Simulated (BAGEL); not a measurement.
**HF/def2-SVP (density fitting with qzvpp-jkfit) run of CH5FOSi (SMILES C[SiH](O)F)**

Aim: the energy change on altering one bond length of CH5FOSi at HF/def2-SVP (density fitting with qzvpp-jkfit), from 2 runs. 

The results are computed with BAGEL 1.2.2.

36 further runs of the same task are left out: 3 that didn't finish, 33 set aside as unsound or not needed.

## (1) The molecule

The species is CH5FOSi (9 atoms), meant as a singlet with charge 0. SMILES: `C[SiH](O)F`. Geometry: relaxed at PBE0-D4/def2-TZVP. This is one conformer, not always the lowest.

Bond lengths: C1–Si2 1.851 Å, Si2–O3 1.634 Å, Si2–F4 1.601 Å, C1–H5 1.093 Å, C1–H6 1.093 Å, C1–H7 1.093 Å, Si2–H8 1.477 Å, O3–H9 0.958 Å. Some angles: C1–Si2–O3 113.2°, C1–Si2–F4 107.2°, O3–Si2–F4 109.7°, C1–Si2–H8 113.7°, O3–Si2–H8 105.4°, F4–Si2–H8 107.6°, Si2–C1–H5 110.5°, Si2–C1–H6 110.6°, Si2–C1–H7 111.4°, Si2–O3–H9 119.0°.

## (2) The energy at HF/def2-SVP (density fitting with qzvpp-jkfit)

job.json reads:

```json
{ "bagel" : [

{
  "title" : "molecule",
  "basis" : "svp",
  "df_basis" : "qzvpp-jkfit",
  "angstrom" : "true",
  "geometry" : [
    { "atom" : "C", "xyz" : [      -1.059200,       0.382700,       0.202100 ] },
    { "atom" : "Si", "xyz" : [       0.598700,      -0.059400,      -0.491700 ] },
    { "atom" : "O", "xyz" : [       1.699800,      -0.426000,       0.658800 ] },
    { "atom" : "F", "xyz" : [       0.386100,      -1.319200,      -1.457200 ] },
    { "atom" : "H", "xyz" : [      -1.759300,       0.624200,      -0.601500 ] },
    { "atom" : "H", "xyz" : [      -0.982100,       1.251700,       0.860100 ] },
    { "atom" : "H", "xyz" : [      -1.484000,      -0.445000,       0.776700 ] },
    { "atom" : "H", "xyz" : [       1.214000,       1.018000,      -1.292600 ] },
    { "atom" : "H", "xyz" : [       1.474600,      -1.073100,       1.328200 ] }
  ]
},

{ "title" : "hf" },

{ "title" : "print", "file" : "orbitals.molden", "orbitals" : "true" }

]}
```

The run is started by

```sh
$ BAGEL_NUM_THREADS=1 BAGEL job.json > job.out
```

Output:

```text
* using 1 threads per process

  ===============================================================
  ===============================================================

  *** Geometry ***

  { "atom" : "C", "xyz" : [     -2.001598,      0.723198,      0.381914 ] },
  { "atom" : "Si", "xyz" : [      1.131379,     -0.112250,     -0.929178 ] },
  { "atom" : "O", "xyz" : [      3.212156,     -0.805023,      1.244952 ] },
  { "atom" : "F", "xyz" : [      0.729623,     -2.492927,     -2.753709 ] },
  { "atom" : "H", "xyz" : [     -3.324595,      1.179567,     -1.136670 ] },
  { "atom" : "H", "xyz" : [     -1.855900,      2.365370,      1.625353 ] },
  { "atom" : "H", "xyz" : [     -2.804354,     -0.840928,      1.467750 ] },
  { "atom" : "H", "xyz" : [      2.294128,      1.923741,     -2.442660 ] },
  { "atom" : "H", "xyz" : [      2.786590,     -2.027865,      2.509934 ] },

  Number of auxiliary basis functions:      447

  Since a DF basis is specified, we compute 2- and 3-index integrals:
    o Being stored without compression. Storage requirement is 0.026 GB

  Number of basis functions:       85
  Number of electrons      :       42

    * METHOD: MOLECULE                             0.26

  *** RHF ***

  === Nuclear Repulsion ===
   183.3301962039

      * DIIS with orbital gradients will be used.

  === RHF iteration (svp) ===
      0       -503.61681242          0.02166823           0.05
      1       -503.79685157          0.01263755           0.06
      2       -503.87396124          0.00145448           0.05
      3       -503.87524559          0.00048955           0.05
      4       -503.87537707          0.00006896           0.05
      5       -503.87538069          0.00001602           0.06
      6       -503.87538089          0.00000807           0.05
      7       -503.87538093          0.00000141           0.05
      8       -503.87538093          0.00000034           0.05
      9       -503.87538093          0.00000012           0.05
     10       -503.87538093          0.00000006           0.05
     11       -503.87538093          0.00000001           0.06
     12       -503.87538093          0.00000000           0.07
    * SCF iteration converged.

    * Permanent dipole moment:
           (    0.563288,    -0.128740,    -0.723549) a.u.

    * METHOD: HF                                   0.95

    * METHOD: PRINT                                0.03

  ===============================================================
```

Run time: 1.4 s. Hardware: 1 thread of Arm Neoverse V1, shared host; peak memory 0.11 GiB.

## (3) The distorted shape, same level

hf.json reads:

```json
{ "bagel": [

{
  "title": "molecule",
  "basis": "svp",
  "df_basis": "qzvpp-jkfit",
  "angstrom": "true",
  "geometry": [
    { "atom": "C", "xyz": [      -1.389528,       0.492679,      -0.143048 ] },
    { "atom": "Si", "xyz": [       0.268372,       0.050579,      -0.836848 ] },
    { "atom": "O", "xyz": [       1.699800,      -0.426000,       0.658800 ] },
    { "atom": "F", "xyz": [       0.055772,      -1.209221,      -1.802348 ] },
    { "atom": "H", "xyz": [      -2.089628,       0.734179,      -0.946648 ] },
    { "atom": "H", "xyz": [      -1.312428,       1.361679,       0.514952 ] },
    { "atom": "H", "xyz": [      -1.814328,      -0.335021,       0.431552 ] },
    { "atom": "H", "xyz": [       0.883672,       1.127979,      -1.637748 ] },
    { "atom": "H", "xyz": [       1.474600,      -1.073100,       1.328200 ] }
  ]
},

{ "title": "hf" },

{ "title": "print", "file": "orbitals.molden", "orbitals": "true" }

]}
```

The run is started by

```sh
$ BAGEL_NUM_THREADS=1 BAGEL hf.json > hf.out
```

Output:

```text
* using 1 threads per process

  ===============================================================
  ===============================================================

  *** Geometry ***

  { "atom" : "C", "xyz" : [     -2.625827,      0.931028,     -0.270322 ] },
  { "atom" : "Si", "xyz" : [      0.507150,      0.095580,     -1.581414 ] },
  { "atom" : "O", "xyz" : [      3.212156,     -0.805023,      1.244952 ] },
  { "atom" : "F", "xyz" : [      0.105394,     -2.285097,     -3.405944 ] },
  { "atom" : "H", "xyz" : [     -3.948825,      1.387397,     -1.788905 ] },
  { "atom" : "H", "xyz" : [     -2.480129,      2.573200,      0.973118 ] },
  { "atom" : "H", "xyz" : [     -3.428583,     -0.633098,      0.815515 ] },
  { "atom" : "H", "xyz" : [      1.669898,      2.131571,     -3.094895 ] },
  { "atom" : "H", "xyz" : [      2.786590,     -2.027865,      2.509934 ] },

  Number of auxiliary basis functions:      447

  Since a DF basis is specified, we compute 2- and 3-index integrals:
    o Being stored without compression. Storage requirement is 0.026 GB

  Number of basis functions:       85
  Number of electrons      :       42

    * METHOD: MOLECULE                             0.20

  *** RHF ***

  === Nuclear Repulsion ===
   170.3619396112

      * DIIS with orbital gradients will be used.

  === RHF iteration (svp) ===
      0       -503.47426423          0.02395801           0.05
      1       -503.65858248          0.01663609           0.05
      2       -503.79722503          0.00193743           0.05
      3       -503.79944326          0.00075550           0.05
      4       -503.79982494          0.00015597           0.05
      5       -503.79984954          0.00006754           0.06
      6       -503.79985471          0.00002900           0.05
      7       -503.79985633          0.00000574           0.05
      8       -503.79985639          0.00000182           0.05
      9       -503.79985639          0.00000096           0.05
     10       -503.79985639          0.00000026           0.05
     11       -503.79985639          0.00000011           0.05
     12       -503.79985639          0.00000004           0.05
     13       -503.79985639          0.00000001           0.05
     14       -503.79985639          0.00000001           0.05
    * SCF iteration converged.

    * Permanent dipole moment:
           (    1.175753,    -0.416867,    -0.111227) a.u.

    * METHOD: HF                                   0.93

    * METHOD: PRINT                                0.02

  ===============================================================
```

Wall time 1.3 s (1 thread of Arm Neoverse V1, shared host); peak memory 0.11 GiB.

## (4) Results

Level: HF/def2-SVP (density fitting with qzvpp-jkfit).

| quantity | value |
| --- | --- |
| first shape: total energy | -503.87538 Eh |
| first shape: dipole moment | 2.35 D |
| first shape: HOMO energy | -12.45 eV |
| first shape: LUMO energy | 4.35 eV |
| first shape: HOMO–LUMO gap | 16.79 eV |
| distorted shape: total energy | -503.79986 Eh |
| distorted shape: dipole moment | 3.18 D |
| distorted shape: HOMO energy | -12.19 eV |
| distorted shape: LUMO energy | 3.73 eV |
| distorted shape: HOMO–LUMO gap | 15.92 eV |
| energy change with the Si2–O3 bond stretched from 1.634 to 2.124 Å | 2.055 eV |

What this shows: With the Si2–O3 bond stretched from 1.634 to 2.124 Å the energy rises by 2.06 eV (47 kcal/mol). The first shape isn't relaxed at this level, so the change isn't measured from a minimum.
